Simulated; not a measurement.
# Co3Ru: the cost of one run

Method: DFT PBE, scalar-relativistic, plane waves, PAW.

### 1 Starting point

Symmetry: P6_3/mmc, No. 194, hexagonal system. Conventional cell: a = 5.111 Å, b = 5.111 Å, c = 4.078 Å, α = 90.00°, β = 90.00°, γ = 120.00°. Around Co (site symmetry mm2) lie 8 Co at 2.50 to 2.60 Å and 4 Ru at 2.53 to 2.56 Å. Ru (site symmetry -6m2) is surrounded by 12 Co at 2.53 to 2.56 Å.

Coordinates:

```cif
data_structure
_symmetry_space_group_name_H-M 'P 1'
_symmetry_Int_Tables_number 1
_cell_length_a 5.1106
_cell_length_b 5.1106
_cell_length_c 4.0779
_cell_angle_alpha 90.000
_cell_angle_beta 90.000
_cell_angle_gamma 120.000
_cell_volume 92.24
loop_
_atom_site_label
_atom_site_type_symbol
_atom_site_fract_x
_atom_site_fract_y
_atom_site_fract_z
_atom_site_occupancy
Co1 Co 0.32703 0.16351 0.75000 1
Co2 Co 0.83649 0.16351 0.75000 1
Co3 Co 0.83649 0.67297 0.75000 1
Co4 Co 0.67297 0.83649 0.25000 1
Co5 Co 0.16351 0.83649 0.25000 1
Co6 Co 0.16351 0.32703 0.25000 1
Ru1 Ru 0.66667 0.33333 0.25000 1
Ru2 Ru 0.33333 0.66667 0.75000 1
```

The start is a polymorph listed in a database, not an invented cell.

### 2 The guess as it stands, on a coarse mesh

The input, input.yaml:

```yaml
crystal:
  lattice:
    - [5.11061203, 0.0, 0.0]
    - [-2.55530601, 4.42591985, 0.0]
    - [0.0, 0.0, 4.07789612]
  atoms:
    - { symbol: Co, position: [0.32702699, 0.1635135, 0.75], spin: 3.0 }
    - { symbol: Co, position: [0.8364865, 0.1635135, 0.75], spin: 3.0 }
    - { symbol: Co, position: [0.8364865, 0.67297301, 0.75], spin: -3.0 }
    - { symbol: Co, position: [0.67297301, 0.8364865, 0.25], spin: 3.0 }
    - { symbol: Co, position: [0.1635135, 0.8364865, 0.25], spin: -3.0 }
    - { symbol: Co, position: [0.1635135, 0.32702699, 0.25], spin: 3.0 }
    - { symbol: Ru, position: [0.66666667, 0.33333333, 0.25] }
    - { symbol: Ru, position: [0.33333333, 0.66666667, 0.75] }
basis:
  ecutwfc: 420
kpoints:
  mp_grid: { grid: [6, 6, 4] }
hamiltonian:
  xc: pbe
scf:
  occupations: { method: gaussian, width: 0.1 }
  lower_state_search: "off"
output:
  forces: true
  stress: true
  eigenvalues: true
  populations: true
magnetization:
  spin_polarized: true
```

On the command line:

```sh
dft run input.yaml --threads 4 --pin off --max-ram 8192MiB --backend cpu --events-out ev --progress --plain --runs-dir out
```

What time and memory should one allow on 4 threads of Arm Neoverse V1, shared host?

About 4.7 min, with a peak of 2.4 GiB.
